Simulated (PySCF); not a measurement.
# C4H7NOS: a tour of settings, part 2 of 2

PySCF 2.14.0. Atoms count from 0. Earlier steps stand in the parts before.

## 4. Spin-spin couplings: PBE/MINI

The job: settings as JSON, then the geometry in Å.

```
{"job": {"kind": "j", "xc": "PBE", "basis": "MINI", "scf": {"max_cycle": 62}}, "charge": 0, "multiplicity": 1}
C      0.200448    -1.201525    -0.018327
C      0.214966     0.119228    -0.133765
N      1.351921     0.928234    -0.025025
C      2.619165     0.533875     0.253374
O      3.003608    -0.586908     0.454027
S     -1.202908     1.151988    -0.451507
C     -2.566230    -0.032788    -0.554478
H      1.112590    -1.733935     0.176238
H     -0.700158    -1.776836    -0.110078
H      1.182537     1.914508    -0.163815
H      3.298002     1.407914     0.276889
H     -2.657973    -0.567739     0.386017
H     -3.459502     0.557628    -0.733562
H     -2.397144    -0.714116    -1.383132
```

Method: PBE/MINI indirect spin-spin coupling, non-relativistic, gas phase.

Log:

```text
final grid: 116384 points
cycle   1  E = -679.8114237604  dE =  1.118e+00  |g| = 6.813e-01  |ddm| = 5.914e+00
cycle   2  E = -678.4223563271  dE =  1.389e+00  |g| = 2.307e+00  |ddm| = 4.414e+00
cycle   3  E = -679.9572788131  dE = -1.535e+00  |g| = 2.462e-01  |ddm| = 3.530e+00
cycle   4  E = -679.9695656340  dE = -1.229e-02  |g| = 1.520e-01  |ddm| = 5.628e-01
cycle   5  E = -679.9760440585  dE = -6.478e-03  |g| = 4.560e-02  |ddm| = 2.532e-01
cycle   6  E = -679.9767389626  dE = -6.949e-04  |g| = 1.156e-02  |ddm| = 8.096e-02
cycle   7  E = -679.9767782615  dE = -3.930e-05  |g| = 3.556e-03  |ddm| = 1.752e-02
cycle   8  E = -679.9767821194  dE = -3.858e-06  |g| = 7.761e-04  |ddm| = 6.177e-03
cycle   9  E = -679.9767823039  dE = -1.844e-07  |g| = 2.460e-04  |ddm| = 1.355e-03
cycle  10  E = -679.9767823265  dE = -2.262e-08  |g| = 2.793e-05  |ddm| = 5.154e-04
cycle  11  E = -679.9767823269  dE = -3.795e-10  |g| = 9.522e-06  |ddm| = 8.755e-05
converged SCF energy = -679.9767823269

Indirect spin-spin couplings (Hz)
  i      j    bonds     total        FC       PSO       DSO        SD
  0 C    1 C    1     42.781    49.724    -7.240     0.297         -
  0 C    2 N    2      0.657     0.423     0.477     0.003    -0.246
  0 C    3 C    3      0.080     0.273    -0.189    -0.003         -
  0 C    4 O    4     -3.035    -2.224    -0.792    -0.019         -
  0 C    5 S    2     -1.106     0.256    -1.355    -0.007         -
  0 C    6 C    3      1.547     1.582    -0.064     0.029         -
  0 C    7 H    1     88.767    87.540     0.122     1.105         -
  0 C    8 H    1     90.947    89.807     0.044     1.096         -
  0 C    9 H    3      1.772     2.647    -0.274    -0.601         -
  0 C   10 H    4     -0.530    -0.101    -0.044    -0.385         -
  0 C   11 H    4      0.520     0.415    -0.102     0.206         -
  0 C   13 H    4      0.521     0.425    -0.101     0.197         -
  1 C    2 N    1     -8.106    -9.640     1.745    -0.150    -0.060
  1 C    3 C    2     -1.640    -1.490    -0.151     0.001         -
  1 C    4 O    3      0.387     0.552    -0.163    -0.002         -
  1 C    5 S    1    -27.029   -24.589    -2.503     0.062         -
  1 C    6 C    2     -0.336    -0.259    -0.094     0.017         -
  1 C    7 H    2     -4.121    -2.571    -1.426    -0.123         -
  1 C    8 H    2     -3.306    -1.774    -1.372    -0.160         -
  1 C    9 H    2     -1.737    -0.957    -0.652    -0.128         -
  1 C   10 H    3      5.917     6.381    -0.050    -0.415         -
  1 C   11 H    3      0.660     0.606    -0.071     0.125         -
  1 C   12 H    3      4.908     5.224     0.067    -0.383         -
  1 C   13 H    3      0.568     0.521    -0.069     0.116         -
  2 N    3 C    1     -4.800    -7.042     2.387    -0.141    -0.004
  2 N    4 O    2     -2.922     0.488    -4.011    -0.011     0.613
  2 N    5 S    2     -3.033    -3.046     0.022    -0.005    -0.004
  2 N    6 C    3     -0.515    -0.580     0.041     0.029    -0.004
  2 N    7 H    3     -1.362    -1.486     0.120    -0.030     0.033
  2 N    8 H    3     -1.740    -2.021     0.125     0.168    -0.012
  2 N    9 H    1    -38.939   -37.128    -1.161    -0.634    -0.015
  2 N   10 H    2     -9.589   -10.072     0.452     0.020     0.010
  2 N   11 H    4      0.171     0.082     0.013     0.081    -0.005
  2 N   13 H    4      0.171     0.081     0.012     0.082    -0.004
  3 C    4 O    1     40.010    29.784    10.384    -0.157         -
  3 C    5 S    3      0.305     0.257     0.064    -0.016         -
  3 C    7 H    4     -0.445    -0.165    -0.385     0.105         -
  3 C    8 H    4     -0.552    -0.126    -0.090    -0.336         -
  3 C    9 H    2     -0.867     0.177    -0.729    -0.315         -
  3 C   10 H    1    100.790    98.917     0.462     1.411         -
  3 C   11 H    5     -0.211    -0.023    -0.016    -0.171         -
  3 C   13 H    5     -0.213    -0.023    -0.014    -0.176         -
  4 O    7 H    5      1.237     1.225     0.304    -0.292         -
  4 O    9 H    3      3.224     0.772     2.070     0.382         -
  4 O   10 H    2      1.942    -1.310     2.963     0.289         -
  5 S    6 C    1    -21.907   -22.244     0.300     0.037         -
  5 S    7 H    3     -1.044    -0.667    -0.266    -0.110         -
  5 S    8 H    3     -0.681    -0.375    -0.304    -0.002         -
  5 S    9 H    3     -0.586    -0.678     0.004     0.088         -
  5 S   10 H    4      0.926     0.962     0.026    -0.062         -
  5 S   11 H    2      0.962     0.833     0.159    -0.030         -
  5 S   12 H    2      4.230     3.776     0.476    -0.023         -
  5 S   13 H    2      0.913     0.792     0.152    -0.030         -
  6 C    7 H    4      0.379     0.583     0.036    -0.240         -
  6 C    8 H    4      0.182    -0.167    -0.041     0.390         -
  6 C    9 H    4     -0.266     0.082     0.006    -0.355         -
  6 C   11 H    1     74.378    73.721    -0.277     0.934         -
  6 C   12 H    1     72.773    72.107    -0.226     0.892         -
  6 C   13 H    1     74.465    73.808    -0.275     0.933         -
  7 H    8 H    2     -6.959    -5.304     0.780    -2.436         -
  7 H    9 H    4     -2.127    -0.181     0.223    -2.169         -
  7 H   10 H    5     -1.343    -0.022     0.164    -1.485         -
  7 H   11 H    5     -0.665    -0.116     0.104    -0.653         -
  7 H   12 H    5     -1.133     0.013     0.212    -1.358         -
  7 H   13 H    5     -0.679    -0.120     0.106    -0.665         -
  8 H    9 H    4     -1.095     0.698     0.232    -2.025         -
  8 H   10 H    5     -0.992     0.340     0.228    -1.560         -
  8 H   11 H    5      1.174    -0.646    -0.404     2.225         -
  8 H   12 H    5     -0.849    -0.128     0.165    -0.887         -
  8 H   13 H    5      1.156    -0.617    -0.396     2.170         -
  9 H   10 H    3     -0.520    -0.757    -0.312     0.549         -
  9 H   11 H    5     -0.993     0.019     0.134    -1.146         -
  9 H   12 H    5     -0.903     0.121     0.103    -1.126         -
  9 H   13 H    5     -0.981     0.017     0.131    -1.129         -
 10 H   11 H    6     -0.718    -0.022     0.138    -0.834         -
 10 H   12 H    6     -0.644     0.098     0.136    -0.879         -
 10 H   13 H    6     -0.721    -0.021     0.139    -0.839         -
 11 H   12 H    2     -8.143    -6.774     0.662    -2.032         -
 11 H   13 H    2     -6.589    -5.198     0.648    -2.038         -
 12 H   13 H    2     -8.098    -6.717     0.664    -2.046         -
```

Wall time 19 s (1 thread, shared host).

The run ended normally, but its values are not to be used for the molecule: the basis MINI is minimal. Its HOMO lies at -6.73 eV, against -6.46 eV in step 2 (PBE0/def2-SVPD), a different level, so the two don't compare directly.

## 5. Shielding tensors: PBE0/aug-pcSseg-1

Same as in step 4 but for these lines:

```diff
@@ -1,2 +1,2 @@
-{"job": {"kind": "j", "xc": "PBE", "basis": "MINI", "scf": {"max_cycle": 62}}, "charge": 0, "multiplicity": 1}
+{"job": {"kind": "nmr", "xc": "PBE0", "basis": "aug-pcSseg-1", "pop": false, "scf": {"level_shift": 0.2}}, "charge": 0, "multiplicity": 1}
 C      0.200448    -1.201525    -0.018327
```

Level: GIAO PBE0/aug-pcSseg-1 NMR shielding, non-relativistic, gas phase.

Log:

```text
final grid: 116384 points
cycle   1  E = -684.0996415098  dE =  1.170e+00  |g| = 9.141e-01  |ddm| = 5.984e+00
cycle   2  E = -683.9629851105  dE =  1.367e-01  |g| = 1.337e+00  |ddm| = 2.752e+00
cycle   3  E = -684.2664846720  dE = -3.035e-01  |g| = 3.026e-01  |ddm| = 1.116e+00
cycle   4  E = -684.2859736647  dE = -1.949e-02  |g| = 6.853e-02  |ddm| = 4.301e-01
cycle   5  E = -684.2871088472  dE = -1.135e-03  |g| = 1.145e-02  |ddm| = 1.181e-01
cycle   6  E = -684.2871461748  dE = -3.733e-05  |g| = 7.897e-03  |ddm| = 3.856e-02
cycle   7  E = -684.2871595853  dE = -1.341e-05  |g| = 2.921e-03  |ddm| = 1.848e-02
cycle   8  E = -684.2871614959  dE = -1.911e-06  |g| = 7.375e-04  |ddm| = 7.556e-03
cycle   9  E = -684.2871616818  dE = -1.859e-07  |g| = 1.830e-04  |ddm| = 2.477e-03
cycle  10  E = -684.2871617046  dE = -2.283e-08  |g| = 7.987e-05  |ddm| = 8.015e-04
cycle  11  E = -684.2871617092  dE = -4.577e-09  |g| = 3.211e-05  |ddm| = 3.429e-04
cycle  12  E = -684.2871617101  dE = -9.052e-10  |g| = 1.527e-05  |ddm| = 1.580e-04
level shift removed, Fock matrix diagonalised once more
converged SCF energy = -684.2871617101

GIAO shielding tensors (ppm)
atom      isotropic    diamagn.    paramagn.     s11        s22        s33       span
  0 C       89.443     272.046    -182.603     -4.031     94.762    177.598    181.628
  1 C       39.508     238.256    -198.748    -65.450     65.182    118.793    184.243
  2 N      100.665     309.771    -209.106    -31.946    140.169    193.773    225.719
  3 C       26.250     241.919    -215.669    -73.494     62.553     89.691    163.185
  4 O     -109.005     390.659    -499.664   -450.779   -215.325    339.089    789.867
  5 S      475.998    1061.583    -585.585    322.815    371.734    733.444    410.629
  6 C      168.555     272.007    -103.452    158.475    164.120    183.070     24.594
  7 H       24.692      23.080       1.612     20.060     26.179     27.837      7.777
  8 H       27.130      29.253      -2.122     24.221     25.206     31.965      7.744
  9 H       25.572      48.644     -23.073     20.845     25.959     29.910      9.065
 10 H       23.107      19.570       3.537     18.398     24.155     26.768      8.370
 11 H       29.189      29.859      -0.671     24.607     26.639     36.320     11.713
 12 H       29.543      28.937       0.606     24.656     26.859     37.114     12.458
 13 H       29.172      29.191      -0.019     24.559     26.594     36.364     11.804
```

Wall time 1.8 min (1 thread, shared host).

The references, computed at this level on geometries of the same kind, shield at (ppm): 1H TMS 31.66, 13C TMS 187.4, 15N NH3 259.5, 17O H2O 325.2. Their shielding less the atom's gives the shift. The references are single molecules in the gas phase, so shifts against H2O, NH3, PH3, H3PO4 or CFCl3 are not on the usual liquid scales and can be off by tens of ppm. Atoms listed in one row are averaged.

| atoms | environment | σ (ppm) | δ (ppm) |
| --- | --- | --- | --- |
| C3 | amide carbonyl carbon | 26.3 | 161.1 |
| C1 | alkene carbon bearing nitrogen | 39.5 | 147.8 |
| C0 | β carbon of an enol-ether or enamine type C=C | 89.4 | 97.9 |
| C6 | methyl carbon bonded to S | 168.6 | 18.8 |
| H10 | hydrogen on an amide carbonyl carbon | 23.11 | 8.56 |
| H7 | hydrogen on a β carbon of an enol-ether or enamine type C=C | 24.69 | 6.97 |
| H9 | hydrogen on an amide-type nitrogen | 25.57 | 6.09 |
| H8 | hydrogen on a β carbon of an enol-ether or enamine type C=C | 27.13 | 4.53 |
| H11, H12, H13 | hydrogen on a methyl carbon bonded to S | 29.30 | 2.36 |
| N2 | amide-type nitrogen | 100.7 | 158.9 |
| O4 | amide-type carbonyl oxygen | -109.0 | 434.2 |
| S5 | sulfide sulfur | 476 | – |

## 6. Excited states and response: mPW1PW91/STO-3G

Same as in step 5 but for these lines:

```diff
@@ -1,2 +1,2 @@
-{"job": {"kind": "nmr", "xc": "PBE0", "basis": "aug-pcSseg-1", "pop": false, "scf": {"level_shift": 0.2}}, "charge": 0, "multiplicity": 1}
+{"job": {"kind": "uv", "xc": "mPW1PW91", "basis": "STO-3G", "nstates": 25, "ntriplets": 0, "tda": false, "grid": 1, "scf": {"guess": "sap"}}, "charge": 0, "multiplicity": 1}
 C      0.200448    -1.201525    -0.018327
```

Level: TDDFT mPW1PW91/STO-3G, vertical, gas phase, core orbitals frozen in the response.

Log:

```text
final grid: 54640 points
cycle   1  E = -671.5410951260  dE =  1.903e+00  |g| = 2.780e+00  |ddm| = 8.470e+00
cycle   2  E = -647.4987294007  dE =  2.404e+01  |g| = 6.586e+00  |ddm| = 1.739e+01
cycle   3  E = -675.6722230038  dE = -2.817e+01  |g| = 1.592e+00  |ddm| = 1.529e+01
cycle   4  E = -676.3297779959  dE = -6.576e-01  |g| = 1.098e+00  |ddm| = 3.293e+00
cycle   5  E = -676.6267313044  dE = -2.970e-01  |g| = 3.357e-01  |ddm| = 1.677e+00
cycle   6  E = -676.6623881688  dE = -3.566e-02  |g| = 1.899e-01  |ddm| = 6.240e-01
cycle   7  E = -676.6728279679  dE = -1.044e-02  |g| = 6.216e-02  |ddm| = 2.551e-01
cycle   8  E = -676.6740491855  dE = -1.221e-03  |g| = 3.128e-02  |ddm| = 9.643e-02
cycle   9  E = -676.6744023420  dE = -3.532e-04  |g| = 3.919e-03  |ddm| = 5.086e-02
cycle  10  E = -676.6744079410  dE = -5.599e-06  |g| = 1.335e-03  |ddm| = 8.809e-03
cycle  11  E = -676.6744086101  dE = -6.691e-07  |g| = 2.865e-04  |ddm| = 2.335e-03
cycle  12  E = -676.6744086360  dE = -2.587e-08  |g| = 8.622e-05  |ddm| = 5.168e-04
cycle  13  E = -676.6744086384  dE = -2.424e-09  |g| = 1.761e-05  |ddm| = 1.336e-04
cycle  14  E = -676.6744086384  dE = -1.137e-12  |g| = 1.892e-05  |ddm| = 4.518e-05
converged SCF energy = -676.6744086384

Static polarisability (au): isotropic 36.944, principal 11.069 42.656 57.107

Singlet excitations
state   eV       nm        f      main configurations
  1   5.0686    244.6   0.00027   H-1->L 0.94
  2   6.1684    201.0   0.02990   H->L 0.91
  3   7.3603    168.4   0.30954   H-2->L 0.84
  4   7.7878    159.2   0.00021   H->L+2 0.96
  5   8.0162    154.7   0.00156   H-1->L+1 0.92
  6   8.1999    151.2   0.08796   H->L+1 0.77
  7   8.5625    144.8   0.01238   H->L+3 0.91
  8   8.9815    138.0   0.00493   H-3->L 0.91
  9   9.1314    135.8   0.02577   H-2->L+1 0.62, H-4->L 0.19, H-2->L+2 0.11
 10   9.1780    135.1   0.00629   H-2->L+2 0.72, H-2->L+1 0.10
 11   9.4915    130.6   0.01068   H-1->L+2 0.96
 12   9.8954    125.3   0.00143   H-2->L+3 0.89
 13  10.0844    122.9   0.08765   H-1->L+3 0.92
 14  10.1438    122.2   0.01418   H-5->L 0.91
 15  10.8306    114.5   0.26992   H-4->L 0.52, H-2->L+1 0.11, H-3->L+1 0.11
 16  10.8664    114.1   0.03573   H-3->L+1 0.80
 17  11.0718    112.0   0.00107   H-6->L 0.84
 18  11.8519    104.6   0.07865   H-7->L 0.29, H-4->L+1 0.29, H->L+4 0.15
 19  11.8607    104.5   0.08917   H-4->L+1 0.32, H->L+4 0.26, H-3->L+2 0.12
 20  11.9011    104.2   0.00991   H-7->L 0.39, H->L+4 0.32
 21  12.1031    102.4   0.22352   H-3->L+2 0.56, H-3->L+3 0.13, H-8->L 0.11
 22  12.2014    101.6   0.00236   H-4->L+2 0.53, H->L+4 0.22, H->L+5 0.09
 23  12.4107     99.9   0.07677   H-3->L+3 0.65, H-8->L 0.14, H-6->L+2 0.09
 24  12.4691     99.4   0.00016   H->L+5 0.65, H-4->L+2 0.21
 25  12.5770     98.6   0.02193   H-9->L 0.68
```

Wall time 16 s (1 thread, shared host).

Frontier orbitals and where they lie:

| orbital | eV | atoms |
| --- | --- | --- |
| HOMO−3 | -7.00 | S5 66 %, C1 11 %, C6 11 % |
| HOMO−2 | -4.69 | N2 36 %, S5 30 %, O4 20 % |
| HOMO−1 | -4.36 | O4 79 %, H10 10 %, N2 7 % |
| HOMO | -3.58 | S5 52 %, C0 34 %, C1 5 % |
| LUMO | 3.18 | C3 33 %, O4 28 %, C0 21 % |
| LUMO+1 | 5.25 | C1 32 %, C0 22 %, C3 18 % |
| LUMO+2 | 6.09 | S5 47 %, C1 20 %, C6 19 % |

With each of the 25 states as a Gaussian band of 0.4 eV half-width at 1/e, the curve within the window shown has maxima at 201 nm (ε 1,200), 168 nm (ε 13,000), 152 nm (ε 4,000), 135 nm (ε 1,800), 115 nm (ε 12,000), 103 nm (ε 16,000) L/(mol cm). Beyond the last state computed it falls off for lack of states. The curve at chosen wavelengths:

| nm | ε (L/mol/cm) |
| --- | --- |
| 100 | 10332 |
| 107 | 6677 |
| 114 | 12379 |
| 121 | 5017 |
| 128 | 2074 |
| 135 | 1754 |
| 142 | 1636 |
| 150 | 3894 |
| 157 | 4175 |
| 164 | 10068 |
| 171 | 11641 |
| 178 | 4752 |
| 185 | 1039 |
| 192 | 795 |
| 199 | 1186 |
| 206 | 1053 |
| 213 | 569 |
| 220 | 207 |
| 227 | 58 |
| 235 | 17 |
| 242 | 12 |
| 249 | 11 |
| 256 | 8 |
| 263 | 5 |
| 270 | 3 |
| 277 | 1 |

Ground-state properties from the same run:

| property | computed |
| --- | --- |
| dipole moment (D) | 2.88 |
| polarisability (Å³) | 5.47 |
| HOMO–LUMO gap (eV) | 6.76 |
| −ε(HOMO) (eV) | 3.58 |

## 7. Summary of results

What follows sums up all 2 parts.

```
                                                                  quantity                                            value
                            largest coupling of the table (PBE0/def2-SVPD)                         1J(C,H) C3–H10, 232.9 Hz
                                13C shifts against TMS (PBE0/aug-pcSseg-1)                     161.1, 147.8, 97.9, 18.8 ppm
1H shifts against TMS (PBE0/aug-pcSseg-1, means over atoms taken as alike)                 8.56, 6.97, 6.09, 4.53, 2.36 ppm
                                15N shifts against NH3 (PBE0/aug-pcSseg-1)                                        158.9 ppm
                                17O shifts against H2O (PBE0/aug-pcSseg-1)                                        434.2 ppm
                                       shieldings of S (PBE0/aug-pcSseg-1)                                     S5 476.0 ppm
                                          lowest singlet (mPW1PW91/STO-3G)                      5.07 eV (245 nm), f = 0.000
                                  brightest single state of those computed                      state 3, 7.36 eV, f = 0.310
                                             property runs in this session  5, of which 0 failed and 3 gave unsound results
```

In words: Single values in the summary come from the first run of each kind that ended normally (PBE0/def2-SVPD; PBE0/aug-pcSseg-1; mPW1PW91/STO-3G), which need not be the best level. A minimal basis gives no usable values, so read them as a test of settings alone. In the run at PBE0/def2-SVPD, the largest coupling of the table is C3–H10, 232.9 Hz, of which the Fermi-contact term gives 232.3 Hz. Couplings across rotatable bonds belong to this one conformer; where others are populated, the observed values are averages. At PBE0/aug-pcSseg-1: The largest span, 790 ppm, is at O4, where the paramagnetic term is -500 ppm. The first singlet state (HOMO−1→LUMO 0.94) lies at 5.07 eV and is dark; of the 25 states computed, the strongest absorption comes from state 3 at 7.36 eV. States above −ε(HOMO) lie where TDDFT describes them poorly and they hang on the basis; the brightest is among them. The basis of mPW1PW91/STO-3G has no diffuse functions, so Rydberg states are missing and the high states are unreliable. Couplings from bases without tight functions are rough.
